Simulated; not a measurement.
**ScSbSe3: a closer look at a trial structure**

This session takes a relaxed cell of ScSbSe3 and sets out to compute bands, density of states and charges.

Method: DFT PBE, scalar-relativistic, plane waves, PAW.

1 further run of the same task is left out (it didn't finish). Runs told in other sessions of the task aren't counted.

### Step 1. The system as given

The structure is tetragonal, space group P4mm (No. 99). The conventional cell has a = 4.042 Å, b = 4.042 Å, c = 8.491 Å, α = 90.00°, β = 90.00°, γ = 90.00°. Around Sc (site symmetry 4mm) lie 5 Se at 2.65 to 2.72 Å. Sb (site symmetry 4mm) is surrounded by 4 Se at 2.92 Å. Se (site symmetry 4mm) is surrounded by 1 Sc at 2.65 Å and 4 Sb at 2.92 Å. Se (site symmetry 2mm) is surrounded by 2 Sc at 2.72 Å and 4 Se at 2.86 Å.

Coordinates:

```cif
data_structure
_symmetry_space_group_name_H-M 'P4mm'
_symmetry_Int_Tables_number 99
_cell_length_a 4.0418
_cell_length_b 4.0418
_cell_length_c 8.4906
_cell_angle_alpha 90.000
_cell_angle_beta 90.000
_cell_angle_gamma 90.000
_cell_volume 138.70
loop_
_atom_site_label
_atom_site_type_symbol
_atom_site_symmetry_multiplicity
_atom_site_Wyckoff_symbol
_atom_site_fract_x
_atom_site_fract_y
_atom_site_fract_z
_atom_site_occupancy
Sc1 Sc 1 a 0.00000 0.00000 0.79842 1
Sb1 Sb 1 b 0.50000 0.50000 0.55454 1
Se1 Se 1 a 0.00000 0.00000 0.48574 1
Se2 Se 2 c 0.50000 0.00000 0.01364 1
```

The cell was relaxed beforehand at this level, from a generated guess; it is a trial structure. At a tolerance of 0.05 Å it has space group P4mm (No. 99); it has 27.74 Å³/atom, an uncorrected energy of -0.55 eV/atom over the elements.

### Step 2. Bands, states and charges

Input file input.yaml:

```yaml
crystal:
  lattice:
    - [4.0417501087, 0.0, 0.0]
    - [0.0, 4.0417501087, 0.0]
    - [0.0, 0.0, 8.4906418261]
  atoms:
    - { symbol: Sc, position: [0.0, 0.0, 0.7984185244] }
    - { symbol: Sb, position: [0.5, 0.5, 0.5545366865] }
    - { symbol: Se, position: [0.0, 0.0, 0.485744033] }
    - { symbol: Se, position: [0.5, 0.0, 0.013641788] }
    - { symbol: Se, position: [0.0, 0.5, 0.013641788] }
basis:
  ecutwfc: 420
kpoints:
  mp_grid: { grid: [10, 10, 6] }
  band_path:
    path:
      - [[0.0, 0.0, 0.0], [0.0, 0.5, 0.0], [0.5, 0.5, 0.0], [0.0, 0.0, 0.0], [0.0, 0.0, 0.5], [0.0, 0.5, 0.5], [0.5, 0.5, 0.5], [0.0, 0.0, 0.5]]
      - [[0.0, 0.5, 0.0], [0.0, 0.5, 0.5]]
      - [[0.5, 0.5, 0.0], [0.5, 0.5, 0.5]]
    npoints: 14
hamiltonian:
  xc: pbe
scf:
  occupations: { method: gaussian, width: 0.1 }
  n_extra_bands: 12
output:
  forces: true
  stress: true
  eigenvalues: true
  populations: true
  dos: { projected: true, de: 0.02, nscf_kmesh: { grid: [12, 12, 8] } }
  bader: true
  write_density: true
  write_potential: true
  elf: true
  volumetric_format: npy
```

Started as:

```
> dft run input.yaml --threads 1 --pin off --max-ram 2560MiB --backend cpu --events-out ev --progress --plain --runs-dir out
```

Standard output:

```text
Warning: RAYON_NUM_THREADS=1 ignored (pool sized by the plan → 1); use --threads N
scf.n_extra_bands = 12 over 37 filled bands (N_el = 74.0): the run solves 49 bands
Engine: dft, aarch64-unknown-linux-gnu
Pseudopotentials: kind: paw
Pseudopotential: Sc, paw, valence charge 11, recommended cutoff 420 eV (normal), Sc.paw
Pseudopotential: Sb, paw, valence charge 15, recommended cutoff 420 eV (normal), Sb.paw
Pseudopotential: Se, paw, valence charge 16, recommended cutoff 420 eV (normal), Se.paw
Functional definition: PBE
  parameter kappa = 0.804
  parameter beta = 0.06672455060314922
  exchange = pbe_x(kappa = kappa, mu = beta*pi^2/3)
  correlation = pbe_c(beta = beta)
Crystal: 5 atoms, lattice volume = 138.701 Å³
Basis set: ecut = 420 eV, 2717 PW (Γ), exchange–correlation on 60×60×120 points (8 copies of the dense FFT grid, shifted against one another)
Bands: 49, of which v1, the nominal top of the filled ones, is band 37 counted from 1 (36 counted from 0)
Symmetry: 8 space group operations
Space group: P4mm (ITA 99), of the structure as read, at distance tolerance 5.2e-5 Å
k-points: 84 of 600 (time reversal used)
Non-local potential: Sc, projectors of the file, l = 0: 3, l = 1: 2, l = 2: 3, l = 3: 1
Non-local potential: Sb, projectors of the file, l = 0: 2, l = 1: 2, l = 2: 2, l = 3: 2
Non-local potential: Se, projectors of the file, l = 0: 2, l = 1: 2, l = 2: 3, l = 3: 1
PAW form: soft (Blöchl's): semilocal exchange-correlation on the pseudo side does not see the compensation charge
PAW one-centre angular grid: Sc, 590 points (default); XC on 64 Gauss nodes
PAW one-centre angular grid: Sb, 590 points (default); XC on 64 Gauss nodes
PAW one-centre angular grid: Se, 590 points (default); XC on 64 Gauss nodes
Initial density: superposition of atomic densities (neutral atoms: chi_scale 0, normalization atom), corrected by the library's trained network
Initial wavefunctions: pseudopotential atomic-orbital guess
Functional: x = pbe(κ = 0.804, μ = 0.2195149727645171), c = pbe(β = 0.06672455060314922)
SCF iter   1: F=—  HF=-25030.323501 eV  |F-HF|=—  |Δ(HF+E_count)|=         —  Δρ=4.40e-3  dr2=1.92e-1  ethr=1.77e-3  ⟨swp⟩=7.0  Hψ=16429  notcnv=0  defer=15
preconditioner: auto → LDOS  [metal: Δε(μ)=0.015 eV  Ē_g=9.205 eV  σ=0.100 eV  W_gap=0.08  n_scr=38 (ndim 8)  ℏωp=16.1 eV  f_vac=0.132  D(μ)=3.42/eV (n_scr^D=16)  β→1.0]
SCF iter   2: F=—  HF=-25030.307544 eV  |F-HF|=—  |Δ(HF+E_count)|=   1.60e-2  Δρ=1.49e-3  dr2=6.88e-3  ethr=2.60e-4  ⟨swp⟩=1.6  Hψ=4869  notcnv=0  defer=229
SCF iter   3: F=—  HF=-25030.307422 eV  |F-HF|=—  |Δ(HF+E_count)|=   1.23e-4  Δρ=1.16e-3  dr2=5.36e-3  ethr=9.29e-6  ⟨swp⟩=2.0  Hψ=5656  notcnv=0  defer=229
SCF iter   4: F=—  HF=-25030.306398 eV  |F-HF|=—  |Δ(HF+E_count)|=   1.02e-3  Δρ=1.86e-4  dr2=1.61e-4  ethr=7.25e-6  ⟨swp⟩=2.0  Hψ=5527  notcnv=0  defer=229
SCF iter   5: F=—  HF=-25030.306373 eV  |F-HF|=—  |Δ(HF+E_count)|=   2.51e-5  Δρ=5.63e-5  dr2=1.58e-5  ethr=2.18e-7  ⟨swp⟩=2.0  Hψ=4545  notcnv=0  defer=229
SCF iter   6: F=—  HF=-25030.306358 eV  |F-HF|=—  |Δ(HF+E_count)|=   1.53e-5  Δρ=1.96e-5  dr2=7.05e-7  ethr=2.13e-8  ⟨swp⟩=2.0  Hψ=4568  notcnv=0  defer=229
SCF iter   7: F=-25030.306358 eV  HF=-25030.306358 eV  |F-HF|=1.22e-8  |Δ(HF+E_count)|=   1.53e-7  Δρ=7.06e-6  dr2=7.23e-8  ethr=1.35e-10  ⟨swp⟩=14.5  Hψ=32247  notcnv=0
SCF 1 converged in 7 iterations: F = -25030.306358 eV  dr2 = 7.23e-8
  Residual-converged pass: ⟨swp⟩=1.0  Hψ=4454  notcnv=0  max |occ|·‖R‖ = 7.0e-9 eV (tolerance 1.0e-8 eV)  dr2=7.23e-8  dr2_onsite=4.06e-9  max |Δocc| = 4.6e-11
NSCF: frozen V_eff on 129 k-points
NSCF: frozen V_eff on 140 k-points
SCF converged after 7 iterations
Free energy (F): -25030.306358 eV
Harris-Foulkes:  -25030.306358 eV  (|F-HF|=1.22e-8)
Internal energy: -25030.292111 eV  (E = F + TS)
E sigma→0 (E₀):  -25030.299234 eV
Entropy (-TS):   -0.014247 eV (-2.849 meV/atom)
Fermi energy:    7.892379 eV
--- Per-component energies (eV) ---
  E_band       = -1567.683951
  E_kinetic    = 821.073644
  E_local      = -10957.744528  (includes V_loc(G=0)·N_el)
  E_nonlocal   = -1341.290051
  E_hartree    = 5192.165149
  E_xc         = -555.345388
  E_vxc        = -519.731718  (∫ρ·V_xc dr)
  E_paw        = -11264.764559  (= ΣΔE_a)
  E_vpaw       = 45.680778  (= ΣTr[D̂ρ^β])
  E_aug_tail   = -0.001783  (compensation charges beyond the density's cutoff)
  E_ewald      = -6924.384595
  E_smearing   = -0.014247  (= −TS)
  E_closure    = 0.000000  (closes the sum)
  Σ components = -25030.306358   (vs F -25030.306358, Δ=0.00e0)
--- Forces (eV/Å), atoms counted from 1 ---
  atom   1  Sc    -0.00000000    -0.00000000    -0.00568617
  atom   2  Sb    -0.00000000    -0.00000000     0.00044024
  atom   3  Se     0.00000000    -0.00000000     0.00332685
  atom   4  Se     0.00000000    -0.00000000     0.00099840
  atom   5  Se    -0.00000000     0.00000000     0.00099840
  max |Σ_I F_I| component: 7.77e-5 eV/Å
--- Stress (GPa, compression-positive) ---
       -0.001135      -0.000000       0.000000
       -0.000000      -0.001135      -0.000000
        0.000000      -0.000000       0.003626
  P = ⅓ Tr σ = 0.0005 GPa (0.005 kbar)
--- Band table (eV; the first three rows and the last of 84) ---
  k-point 0: bands = ["-42.0180", "-40.2691", "-40.2685", "-40.2137", "-40.2070", "-40.1957", "-40.1804", "-40.1577", "-40.1577", "-40.1252", "-40.0810", "-40.0810", "-40.0583", "-40.0583", "-40.0282", "-40.0162", "-21.2614", "-21.2545", "-21.0896", "-21.0896", "-21.0380", "-20.6713", "-20.6713", "-20.6204", "-6.9138", "-6.1478", "-2.9357", "0.0681", "3.2083", "3.4226", "3.4226", "4.2586", "4.2586", "4.7692", "6.4146", "7.3835", "9.0773", "9.0773", "9.7481", "10.0225", "10.2829", "10.8560", "10.8560", "11.4185", "11.4197", "11.4197", "12.1248", "12.8335", "14.7224"]
  k-point 1: bands = ["-42.0180", "-40.2691", "-40.2685", "-40.2137", "-40.2070", "-40.1957", "-40.1804", "-40.1577", "-40.1577", "-40.1252", "-40.0810", "-40.0810", "-40.0583", "-40.0583", "-40.0282", "-40.0162", "-21.2614", "-21.2545", "-21.0896", "-21.0896", "-21.0380", "-20.6713", "-20.6713", "-20.6204", "-6.9108", "-6.1522", "-2.9357", "0.0718", "3.2673", "3.4206", "3.4206", "4.2620", "4.2620", "4.6573", "6.4123", "7.3985", "9.0730", "9.0730", "9.7481", "10.0140", "10.3124", "10.8386", "10.8386", "11.4353", "11.4353", "11.6496", "12.0836", "12.8366", "14.7979"]
  k-point 2: bands = ["-42.0180", "-40.2691", "-40.2685", "-40.2137", "-40.2070", "-40.1957", "-40.1804", "-40.1577", "-40.1577", "-40.1252", "-40.0810", "-40.0810", "-40.0583", "-40.0583", "-40.0282", "-40.0162", "-21.2614", "-21.2545", "-21.0896", "-21.0896", "-21.0380", "-20.6713", "-20.6713", "-20.6204", "-6.9047", "-6.1612", "-2.9356", "0.0793", "3.4167", "3.4167", "3.4179", "4.2686", "4.2686", "4.4075", "6.4076", "7.4203", "9.0645", "9.0645", "9.7482", "10.0275", "10.3754", "10.8072", "10.8072", "11.4629", "11.4629", "11.9973", "12.1010", "12.9694", "14.9766"]
  k-point 83: bands = ["-42.0161", "-40.2692", "-40.2681", "-40.2013", "-40.2013", "-40.1976", "-40.1976", "-40.1578", "-40.1578", "-40.1250", "-40.0839", "-40.0776", "-40.0608", "-40.0553", "-40.0216", "-40.0216", "-21.2657", "-21.2469", "-21.0926", "-21.0926", "-21.0306", "-20.6971", "-20.6971", "-20.6074", "-5.0394", "-4.9228", "-4.9228", "-0.5984", "1.5427", "2.0159", "2.1525", "2.1525", "5.2732", "5.5151", "5.5151", "7.0772", "8.9177", "8.9177", "9.2983", "9.9318", "10.4743", "11.3509", "11.7562", "11.7562", "11.9566", "12.2148", "13.6263", "14.7848", "14.7848"]
--- Löwdin populations: 5 sites ---
  site symbol       q [e]
     0     Sc     10.3296
     1     Sb     14.9732
     2     Se     16.2004
     3     Se     16.1289
     4     Se     16.1289
  spilling = 0.003228 (of n_electrons = 74.000000)
--- Bader charges: 5 sites ---
  site symbol  charge [e]  shift [e]
     0     Sc      1.5575     0.0001
     1     Sb      0.0950     0.0000
     2     Se     -0.7043     0.0001
     3     Se     -0.4741     0.0000
     4     Se     -0.4741     0.0000
  estimated error of the sums over rays = 7.8e-4 e
```

Wall time 4.1 min (1 thread of Arm Neoverse V1, shared host); peak memory 0.87 GiB.

Site by site:

| atom | Löwdin electrons | Bader charge (e) | Bader volume (Å³) |
| --- | --- | --- | --- |
| Sc1 | 10.33 | +1.56 | 12.6 |
| Sb2 | 14.97 | +0.10 | 34.5 |
| Se3 | 16.20 | -0.70 | 31.9 |
| Se4 | 16.13 | -0.47 | 29.9 |
| Se5 | 16.13 | -0.47 | 29.9 |

The Löwdin counts miss 0.24 of the 74 electrons, which the atomic orbitals do not span, so they are no charges.

From bands.tsv, the levels nearest the Fermi level at the path's corners, in eV from the Fermi level:

```
point  band 33  band 34  band 35  band 36  band 37  band 38  band 39  band 40
    Γ    -3.63    -3.12    -1.48    -0.51     1.19     1.19     1.86     2.13
    X    -2.22    -2.14    -2.14    -1.93    -1.61    -0.55    -0.08    -0.03
    M    -2.71    -2.40    -2.40    -0.96     1.04     1.04     1.41     2.29
    Γ    -3.63    -3.12    -1.48    -0.51     1.19     1.19     1.86     2.13
    Z    -3.62    -3.62    -1.49    -0.47     1.17     1.17     1.86     2.15
    R    -2.27    -2.24    -2.19    -2.14    -1.63    -0.31    -0.08    -0.05
    A    -2.62    -2.38    -2.38    -0.81     1.02     1.02     1.41     2.04
    Z    -3.62    -3.62    -1.49    -0.47     1.17     1.17     1.86     2.15
    X    -2.22    -2.14    -2.14    -1.93    -1.61    -0.55    -0.08    -0.03
    R    -2.27    -2.24    -2.19    -2.14    -1.63    -0.31    -0.08    -0.05
    M    -2.71    -2.40    -2.40    -0.96     1.04     1.04     1.41     2.29
    A    -2.62    -2.38    -2.38    -0.81     1.02     1.02     1.41     2.04
```

Counts of states by energy window (eV from the Fermi level), total and by projection:

```csv
from,to,total,Sc 3d,Sb 5p,Se 4p
-8,-7,0.07,0.00,0.00,0.00
-7,-6,0.12,0.00,0.00,0.11
-6,-5,1.43,0.07,0.21,1.09
-5,-4,3.16,0.16,0.50,2.24
-4,-3,3.61,0.19,0.46,2.68
-3,-2,4.39,0.33,0.31,3.47
-2,-1,2.82,0.44,0.56,1.63
-1,0,2.32,0.49,0.76,0.89
0,1,2.46,0.69,0.58,1.00
1,2,2.88,1.34,0.34,0.95
2,3,7.05,4.20,0.77,1.51
3,4,3.41,1.32,0.85,0.98
4,5,1.75,0.21,0.19,0.28
5,6,2.67,0.10,0.04,0.16
```

A further 56 or so states lie below the table's range.

Density in a lattice plane of the grid's cell (edges 4.04 and 8.49 Å, at 0.000 of the third edge), which holds Sc and Se.

Ten even steps from ' ' (0.01 e/Å³) to '@' (37.12 e/Å³):
```
            ..          
                        
....                  ..
....                  ..
....                  ..
                        
                        
                        
..                      
@@--                  --
++::                  ::
                        
                        
                        
                        
                        
                        
                        
          ::==::        
          ==@@==        
```
Columns run along the first of these edges and rows up along the second, over one cell in 12 and 20 even steps from the bottom left corner. Atoms in the plane (fractional): Sc at (0.00, 0.80), Se at (0.00, 0.49), Se at (0.50, 0.01).

ELF in the same plane.

Ten even steps from ' ' (0.01) to '@' (0.88):
```
    --##@@%%##%%@@##--  
==--..==%%@@@@@@%%==..--
**%%++..==##%%##==..++%%
  ++%%::..--==--..::%%++
**%%##..  ..::..  ..##%%
==--..    ......    ..--
====--::..........::--==
@@@@%%++::..  ..::++%%@@
##%%%%##--..  ..--##%%%%
..==####==..  ..==####==
==**%%%%==..  ..==%%%%**
@@@@@@##--      --##@@@@
@@@@%%**..      ..**%%@@
##**==..          ..==**
                        
      ..==**##**==..    
    ..++%%@@@@@@%%++..  
    ::##@@@@@@@@@@##::  
  ..==##%%**==**%%##==..
  ..==##%%==..==%%##==..
```
Columns run along the first of these edges and rows up along the second, over one cell in 12 and 20 even steps from the bottom left corner. Atoms in the plane (fractional): Sc at (0.00, 0.80), Se at (0.00, 0.49), Se at (0.50, 0.01).

Both are smooth fields of the valence electrons: close to the nuclei they are not physical.

Outside the cores ELF peaks at 0.90 beside Se, off the lines to its neighbours, 0.9 Å from Se; 0.82 on the Se–Sc line, 1.0 Å from Se; 0.78 beside Sb, off the lines to its neighbours, 1.6 Å from Sb.

### Step 3. Changing settings: xc_grid 1, mixing.algorithm broyden, mixing.beta 0.05, mixing.ndim 2, accuracy low, ecutwfc left out

Input file input.yaml:

```yaml
crystal:
  lattice:
    - [4.0417501087, 0.0, 0.0]
    - [0.0, 4.0417501087, 0.0]
    - [0.0, 0.0, 8.4906418261]
  atoms:
    - { symbol: Sc, position: [0.0, 0.0, 0.7984185244] }
    - { symbol: Sb, position: [0.5, 0.5, 0.5545366865] }
    - { symbol: Se, position: [0.0, 0.0, 0.485744033] }
    - { symbol: Se, position: [0.5, 0.0, 0.013641788] }
    - { symbol: Se, position: [0.0, 0.5, 0.013641788] }
basis:
  xc_grid: 1
kpoints:
  mp_grid: { grid: [10, 10, 6] }
hamiltonian:
  xc: pbe
scf:
  occupations: { method: gaussian, width: 0.1 }
  mixing: { algorithm: broyden, beta: 0.05, ndim: 2 }
output:
  forces: true
  eigenvalues: true
  stress: true
accuracy: low
```

Started as:

```
> dft run input.yaml --threads 1 --pin off --max-ram 2560MiB --backend cpu --events-out ev --progress --plain --runs-dir out
```

Standard output (excerpt; [...] marks lines left out):

```text
Warning: RAYON_NUM_THREADS=1 ignored (pool sized by the plan → 1); use --threads N
[...]
[... 5 set-up lines as earlier in the session ...]
[...]
Crystal: 5 atoms, lattice volume = 138.701 Å³
Basis set: ecut = 420 eV, 2717 PW (Γ)
Bands: 45, of which v1, the nominal top of the filled ones, is band 37 counted from 1 (36 counted from 0)
[... 2 set-up lines as earlier in the session ...]
k-points: 84 of 600 (time reversal used)
[...]
SCF iter   1: F=—  HF=-25030.323559 eV  |F-HF|=—  |Δ(HF+E_count)|=         —  Δρ=4.40e-3  dr2=1.93e-1  ethr=1.77e-3  ⟨swp⟩=6.1  Hψ=14153  notcnv=0
[...]
SCF converged after 20 iterations
Stability not checked: this state was not tested for a lower state beside it, because the mixer in use, unlike msr1, does not test its closes by its own steps (another_mixer; see scf.mixing.algorithm and scf.lower_state_search)
Free energy (F): -25030.306379 eV
[...]
E sigma→0 (E₀):  -25030.299256 eV
Entropy (-TS):   -0.014247 eV (-2.849 meV/atom)
Fermi energy:    7.892367 eV
[...]
--- Forces (eV/Å), atoms counted from 1 ---
  atom   1  Sc    -0.00000000    -0.00000000    -0.00604467
  atom   2  Sb    -0.00000000    -0.00000000     0.00047383
  atom   3  Se     0.00000000    -0.00000000     0.00328243
  atom   4  Se     0.00000000    -0.00000000     0.00090798
  atom   5  Se    -0.00000000     0.00000000     0.00090798
[...]
--- Stress (GPa, compression-positive) ---
       -0.001271      -0.000000       0.000000
       -0.000000      -0.001271      -0.000000
        0.000000      -0.000000       0.003500
  P = ⅓ Tr σ = 0.0003 GPa (0.003 kbar)
--- Band table (eV; the first three rows and the last of 84) ---
[...]
```

Run time: 89 s. Hardware: 1 thread of Arm Neoverse V1, shared host; peak memory 0.6 GiB.

| run | ending | energy change | pressure (GPa) | gap (eV) | force (eV/Å) | cycles | time |
| --- | --- | --- | --- | --- | --- | --- | --- |
| step 2 | converged | 0 | 0.0 | 0.00 | 0.01 | 7 | 4.1 min |
| variant | converged | 0.0 meV/atom | 0.0 | 0.00 | 0.01 | 20 | 89 s |

Changing the numerical grids, mixing and accuracy level leaves the energy as it was (0.0 meV/atom).

### Step 4. Outcome

| quantity | value |
| --- | --- |
| gap | none (metal) |
| states at the Fermi level | 1.88 per eV per cell |
| Bader charges | Sc +1.56, Sb +0.10, Se -0.70 to -0.47 e |

In words: There is no gap at this level. Of the projected weight within 0.25 eV of the Fermi level, the largest part is Se 4p (44 %) and Sb 5p (30 %). Bader charges go up to 1.6 e. Spin-orbit coupling is left out, which matters for the bands of Sb.
